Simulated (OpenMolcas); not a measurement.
# CH4BFOSi (SMILES O=CB[SiH2]F): a chain of runs

Wanted: the energy (HF/ANO-R0), then a single-point energy (CASSCF(2,2)/ANO-R1), then the energy along one coordinate (CASPT2(2,2)/ANO-R1), then the energy along one coordinate (SC-NEVPT2(2,2)/ANO-R1), then an energy scan (MC-PDFT[tPBE](2,2)/ANO-R1) of CH4BFOSi. 

The calculation is run with OpenMolcas 26.06.

## Step 1: The structure to begin with

CH4BFOSi has 9 atoms, charge 0, and is taken as a singlet. SMILES: `O=CB[SiH2]F`. Geometry: relaxed at PBE0-D4/def2-TZVP. This is one conformer, not always the lowest.

Bond lengths: O1–C2 1.227 Å, C2–B3 1.522 Å, B3–Si4 2.001 Å, Si4–F5 1.610 Å, C2–H6 1.099 Å, B3–H7 1.195 Å, Si4–H8 1.489 Å, Si4–H9 1.486 Å. Some angles: O1–C2–B3 90.0°, C2–B3–Si4 120.9°, B3–Si4–F5 110.9°, O1–C2–H6 122.9°, B3–C2–H6 147.1°, C2–B3–H7 117.0°, Si4–B3–H7 122.0°, B3–Si4–H8 109.8°, B3–Si4–H9 112.6°, F5–Si4–H8 107.4°.

## Step 2: The energy at HF/ANO-R0 (sfX2C) (run 1)

input.xyz

```xyz
9

O     -0.789500     0.780400     1.703800
C     -0.128300     1.442100     0.910400
B      0.628100     0.188700     0.495800
Si    -0.077200    -1.007600    -0.945000
F     -1.360800    -0.349200    -1.659700
H     -0.262400     2.525000     0.778500
H      1.608700    -0.084900     1.121700
H      0.964000    -1.202600    -1.991900
H     -0.494200    -2.338100    -0.430900
```

step1.input

```
* CH4BFOSi Hartree-Fock
>>> EXPORT MOLCAS_PRINT=2
&GATEWAY
COORD = input.xyz
BASIS = ANO-R0
GROUP = NoSym
&SEWARD
&SCF
PRORBITALS = 0
&LOCALISATION
OCCUPIED
FREEZE
PIPEK-MEZEY
&LOCALISATION
FILEORB = $Project.LocOrb
VIRTUAL
PIPEK-MEZEY
```

Started as:

```console
$ export MOLCAS_MEM=1860
$ pymolcas step1.input > step1.log
```

Output:

```text
--- Start Module: gateway ---
[...]
--- Stop Module: gateway /rc=_RC_ALL_IS_WELL_ ---
[...]
      Basis functions           33
[...]
       Convergence after  16 Iterations
[...]
::    Total SCF energy                               -528.1154416591
[...]
      Total spin, S                                     0.0000000000
[...]
      Total electronic charge=   46.000000
      Total            charge=   -0.000000
[...]
      Dipole Moment (debye):
      Origin of the operator (angstrom)=   -0.3715   -0.0452   -0.1651
                   X= -7.5234E-01               Y=  2.8744E+00               Z=  9.3950E-01           Total=  3.1162E+00
      Quadrupole Moment (debye*angstrom):
[...]
--- Start Module: localisation ---
[...]
--- Stop Module: localisation /rc=_RC_ALL_IS_WELL_ ---
--- Start Module: localisation ---
[...]
--- Stop Module: localisation /rc=_RC_ALL_IS_WELL_ ---
[...]
```

Run time: 2.9 s. Hardware: 1 thread of Arm Neoverse V2, shared host; peak memory 0.38 GiB.

## Step 3: The energy at CASSCF(2,2)/ANO-R1 (sfX2C, RICD fitting) (run 2)

input.xyz is that of step 2.

step2.input

```
&GATEWAY
 Coord
 input.xyz
 Basis
 ANO-R0
 Group
 NoSym

&SEWARD

&RASSCF
 FileOrb
 $CurrDir/step1.LocOrb
 Alter
 2
 1 13 23
 1 24 27
 Spin
 1
 Nactel
 2 0 0
 Inactive
 22
 Ras2
 2
 OrbListing
 Nothing
>>> COPY $Project.RunFile RUNFIL1
>>> COPY $Project.RasOrb INPORB

&GATEWAY
 Coord
 input.xyz
 Basis
 ANO-R1
 Group
 NoSym
 RICD

&SEWARD
>>> COPY $Project.RunFile RUNFIL2

&EXPBAS

&RASSCF
 FileOrb
 $Project.ExpOrb
 Spin
 1
 Nactel
 2 0 0
 Inactive
 22
 Ras2
 2
 OrbListing
 Nothing
```

Started as:

```console
$ export MOLCAS_MEM=1860
$ pymolcas step2.input > step2.log
```

Output:

```text
--- Start Module: gateway ---
[...]
--- Stop Module: gateway /rc=_RC_ALL_IS_WELL_ ---
[...]
      Basis functions           33
[...]
      Number of active orbitals                  2
[...]
      Spin quantum number                      0.0
[...]
      Active orbitals                            2
[...]
      Number of CSFs                             3
[...]
      Number of root(s) required                 1
[...]
      Convergence after 10 iterations
[...]
      printout of CI-coefficients larger than  0.05 for root  1
      energy=    -528.125542
      conf/sym  11     Coeff  Weight
             1  20   0.99604 0.99209
             3  02  -0.08893 0.00791
      Natural orbitals and occupation numbers for root  1
      sym 1:   1.984181   0.015819
      ************************************************************************************************************************
      *                                                    Final results                                                     *
[...]
::    RASSCF root number  1 Total energy:   -528.12554212
[...]
      Basis functions           94
[...]
--- Start Module: expbas ---
[...]
--- Stop Module: expbas /rc=_RC_ALL_IS_WELL_ ---
--- Start Module: rasscf ---
[...]
      Convergence after 14 iterations
[...]
      Natural orbitals and occupation numbers for root  1
      sym 1:   1.982604   0.017396
      ************************************************************************************************************************
      *                                                    Final results                                                     *
[...]
::    RASSCF root number  1 Total energy:   -528.98069786
[...]
      Total electronic charge=   46.000000
      Total            charge=   -0.000000
[...]
      Dipole Moment (debye):
      Origin of the operator (angstrom)=   -0.3715   -0.0452   -0.1651
                   X=  2.2637E+00               Y=  1.5966E+00               Z= -1.0418E-01           Total=  2.7720E+00
      Quadrupole Moment (debye*angstrom):
[...]
--- Stop Module: rasscf /rc=_RC_ALL_IS_WELL_ ---
[...]
```

It took 9.6 s on 1 thread of Arm Neoverse V2, shared host; peak memory 0.38 GiB.

## Step 4: An energy scan at CASPT2(2,2)/ANO-R1 (sfX2C, RICD fitting, ipea shift 0.25 Eh, pt2 variant SS) (run 3)

step3.input

```
>>> COPY $CurrDir/step2.RasOrb $Project.RasOrb
>>> ForEach K in (1, 2, 3, 4, 5, 6, 7, 8, 9)

&GATEWAY
 Coord
 $CurrDir/point$K.xyz
 Basis
 ANO-R1
 Group
 NoSym
 RICD

&SEWARD

&RASSCF
 FileOrb
 $Project.RasOrb
 Spin
 1
 Nactel
 2 0 0
 Inactive
 22
 Ras2
 2
 OrbListing
 Nothing

&CASPT2
 Imaginary
 0.2
 Frozen
 9
>>> EndDo
```

Started as:

```console
$ export MOLCAS_MEM=1860
$ pymolcas step3.input > step3.log
```

Output:

```text
[...]
      Basis functions           94
[...]
      Number of active orbitals                  2
[...]
      Spin quantum number                      0.0
[...]
      Active orbitals                            2
[...]
      Number of CSFs                             3
[...]
      Number of root(s) required                 1
[...]
      Convergence after 10 iterations
[...]
      Natural orbitals and occupation numbers for root  1
      sym 1:   1.987988   0.012012
      ************************************************************************************************************************
      *                                                    Final results                                                     *
[...]
::    RASSCF root number  1 Total energy:   -528.97084777
[...]
::    CASPT2 Root  1     Total energy:   -529.64521056
[...]
      Convergence after 10 iterations
[...]
      Natural orbitals and occupation numbers for root  1
      sym 1:   1.982610   0.017390
      ************************************************************************************************************************
      *                                                    Final results                                                     *
[...]
      Convergence after 13 iterations
[...]
      Natural orbitals and occupation numbers for root  1
      sym 1:   1.837192   0.162808
      ************************************************************************************************************************
      *                                                    Final results                                                     *
[...]
      Convergence after 14 iterations
[...]
      Natural orbitals and occupation numbers for root  1
      sym 1:   1.676195   0.323805
      ************************************************************************************************************************
      *                                                    Final results                                                     *
[...]
      Convergence after 13 iterations
[...]
      Natural orbitals and occupation numbers for root  1
      sym 1:   1.429341   0.570659
      ************************************************************************************************************************
      *                                                    Final results                                                     *
[...]
::    RASSCF root number  1 Total energy:   -528.84025239
[...]
::    CASPT2 Root  1     Total energy:   -529.51996888
[...]
      Convergence after 11 iterations
[...]
::    RASSCF root number  1 Total energy:   -528.83362147
[...]
::    CASPT2 Root  1     Total energy:   -529.51173715
[...]
```

Wall time 66 s (1 thread of Arm Neoverse V2, shared host); peak memory 0.084 GiB.

The scan, from its lowest point:

| H6–C2 (Å) | energy (kJ/mol) |
| --- | --- |
| 0.989 | 25.4 |
| 1.099 | 0.0 |
| 1.209 | 13.6 |
| 1.374 | 66.5 |
| 1.594 | 150.7 |
| 1.868 | 238.8 |
| 2.198 | 307.9 |
| 2.638 | 354.2 |
| 3.297 | 375.8 |

## Step 5: The energy along one coordinate at SC-NEVPT2(2,2)/ANO-R1 (sfX2C, RICD fitting, pt2 variant SC-NEVPT2) (run 4)

step4.inp

```
>>> COPY $CurrDir/step2.RasOrb $Project.RasOrb
>>> ForEach K in (1, 2, 3, 4, 5, 6, 7, 8, 9)

&GATEWAY
 Coord = $CurrDir/point$K.xyz
 Basis = ANO-R1
 Group = NoSym
 RICD

&SEWARD

&RASSCF
 FileOrb = $Project.RasOrb
 Spin = 1
 Nactel = 2 0 0
 Inactive = 22
 Ras2 = 2
 OrbListing = Nothing

&CASPT2
 SC-NEVPT2
 Frozen = 9
>>> EndDo
```

Started as:

```console
$ export MOLCAS_MEM=1860
$ pymolcas step4.inp > step4.log
```

Output:

```text
[...]
      Basis functions           94
[...]
      Number of active orbitals                  2
[...]
      Spin quantum number                      0.0
[...]
      Active orbitals                            2
[...]
      Number of CSFs                             3
[...]
      Number of root(s) required                 1
[...]
      Convergence after 10 iterations
[...]
      printout of CI-coefficients larger than  0.05 for root  1
      energy=    -528.970848
      conf/sym  11     Coeff  Weight
             1  20   0.99699 0.99399
             3  02  -0.07750 0.00601
      Natural orbitals and occupation numbers for root  1
      sym 1:   1.987988   0.012012
      ************************************************************************************************************************
      *                                                    Final results                                                     *
[...]
::    RASSCF root number  1 Total energy:   -528.97084777
[...]
      E2 (Variational):          -0.6693256118
[...]
::    SC-NEVPT2 Root  1     Total energy:   -529.64013998
[...]
      Convergence after 10 iterations
[...]
      Natural orbitals and occupation numbers for root  1
      sym 1:   1.982610   0.017390
      ************************************************************************************************************************
      *                                                    Final results                                                     *
[...]
      Convergence after 13 iterations
[...]
      Natural orbitals and occupation numbers for root  1
      sym 1:   1.837192   0.162808
      ************************************************************************************************************************
      *                                                    Final results                                                     *
[...]
      Convergence after 14 iterations
[...]
      Natural orbitals and occupation numbers for root  1
      sym 1:   1.676195   0.323805
      ************************************************************************************************************************
      *                                                    Final results                                                     *
[...]
      Convergence after 13 iterations
[...]
::    RASSCF root number  1 Total energy:   -528.84025239
[...]
::    SC-NEVPT2 Root  1     Total energy:   -529.51573145
[...]
      Convergence after 11 iterations
[...]
::    RASSCF root number  1 Total energy:   -528.83362147
[...]
      E2 (Variational):          -0.6745912223
[...]
      Reference weight:           0.81954
[...]
::    SC-NEVPT2 Root  1     Total energy:   -529.50821269
[...]
```

Run time: 63 s. Hardware: 1 thread of Arm Neoverse V2, shared host; peak memory 0.084 GiB.

The scan, from its lowest point:

| H6–C2 (Å) | energy (kJ/mol) |
| --- | --- |
| 0.989 | 25.7 |
| 1.099 | 0.0 |
| 1.209 | 13.4 |
| 1.374 | 66.0 |
| 1.594 | 150.3 |
| 1.868 | 238.7 |
| 2.198 | 307.7 |
| 2.638 | 352.3 |
| 3.297 | 372.1 |

## Step 6: An energy scan at MC-PDFT[tPBE](2,2)/ANO-R1 (sfX2C, RICD fitting) (run 5)

step5.input

```
>>> EXPORT MOLCAS_PRINT=2
>>> COPY $CurrDir/step2.RasOrb $Project.RasOrb
>>> ForEach K in (1, 2, 3, 4, 5, 6, 7, 8, 9)

&GATEWAY
 COORD
 $CurrDir/point$K.xyz
 BASIS
 ANO-R1
 GROUP
 NoSym
 RICD

&SEWARD

&RASSCF
 FILEORB
 $Project.RasOrb
 SPIN
 1
 NACTEL
 2 0 0
 INACTIVE
 22
 RAS2
 2
 ORBLISTING
 Nothing

&MCPDFT
 KSDFT
 T:PBE
>>> EndDo
```

Started as:

```console
$ export MOLCAS_MEM=1860
$ pymolcas step5.input > step5.log
```

Output:

```text
--- Start Module: gateway ---
[...]
      Basis functions           94
[...]
      Number of active orbitals                  2
[...]
      Spin quantum number                      0.0
[...]
      Active orbitals                            2
[...]
      Number of CSFs                             3
[...]
      Number of root(s) required                 1
[...]
      Convergence after 10 iterations
[...]
      printout of CI-coefficients larger than  0.05 for root  1
      energy=    -528.970848
      conf/sym  11     Coeff  Weight
             1  20   0.99699 0.99399
             3  02  -0.07750 0.00601
      Natural orbitals and occupation numbers for root  1
      sym 1:   1.987988   0.012012
      ************************************************************************************************************************
      *                                                    Final results                                                     *
[...]
::    RASSCF root number  1 Total energy:   -528.97084777
[...]
::    MCPDFT root number  1 Total energy:   -530.29679533
[...]
      Convergence after 10 iterations
[...]
      Natural orbitals and occupation numbers for root  1
      sym 1:   1.982610   0.017390
      ************************************************************************************************************************
      *                                                    Final results                                                     *
[...]
      Convergence after 13 iterations
[...]
      Natural orbitals and occupation numbers for root  1
      sym 1:   1.837192   0.162808
      ************************************************************************************************************************
      *                                                    Final results                                                     *
[...]
      Convergence after 14 iterations
[...]
      Natural orbitals and occupation numbers for root  1
      sym 1:   1.676195   0.323805
      ************************************************************************************************************************
      *                                                    Final results                                                     *
[...]
      Convergence after 13 iterations
[...]
::    RASSCF root number  1 Total energy:   -528.84025239
[...]
::    MCPDFT root number  1 Total energy:   -530.16250074
[...]
      Convergence after 11 iterations
[...]
::    RASSCF root number  1 Total energy:   -528.83362147
[...]
      Total electronic charge=   46.000000
      Total            charge=   -0.000000
[...]
::    MCPDFT root number  1 Total energy:   -530.15397159
[...]
```

Run time: 71 s. Hardware: 1 thread of Arm Neoverse V2, shared host; peak memory 0.084 GiB.

The scan, from its lowest point:

| H6–C2 (Å) | energy (kJ/mol) |
| --- | --- |
| 0.989 | 26.4 |
| 1.099 | 0.0 |
| 1.209 | 12.4 |
| 1.374 | 64.1 |
| 1.594 | 149.7 |
| 1.868 | 244.7 |
| 2.198 | 324.6 |
| 2.638 | 379.0 |
| 3.297 | 401.4 |

## Step 7: Results

| quantity | value |
| --- | --- |
| run 1, HF/ANO-R0: total energy | -528.11544 Eh |
| run 1, HF/ANO-R0: dipole moment | 3.12 D |
| run 1, HF/ANO-R0: HOMO energy | -11.83 eV |
| run 1, HF/ANO-R0: LUMO energy | 1.54 eV |
| run 1, HF/ANO-R0: HOMO–LUMO gap | 13.37 eV |
| run 2, CASSCF(2,2)/ANO-R1: total energy | -528.98070 Eh |
| run 2, CASSCF(2,2)/ANO-R1: dipole moment (CASSCF density) | 2.77 D |
| run 3, CASPT2(2,2)/ANO-R1: lowest energy of the scan | -529.65488 Eh |
| run 4, SC-NEVPT2(2,2)/ANO-R1: lowest energy of the scan | -529.64993 Eh |
| run 5, MC-PDFT[tPBE](2,2)/ANO-R1: lowest energy of the scan | -530.30687 Eh |

Mulliken charges (run 2, CASSCF(2,2)/ANO-R1) run from -0.41 on F5 to +0.38 on C2.
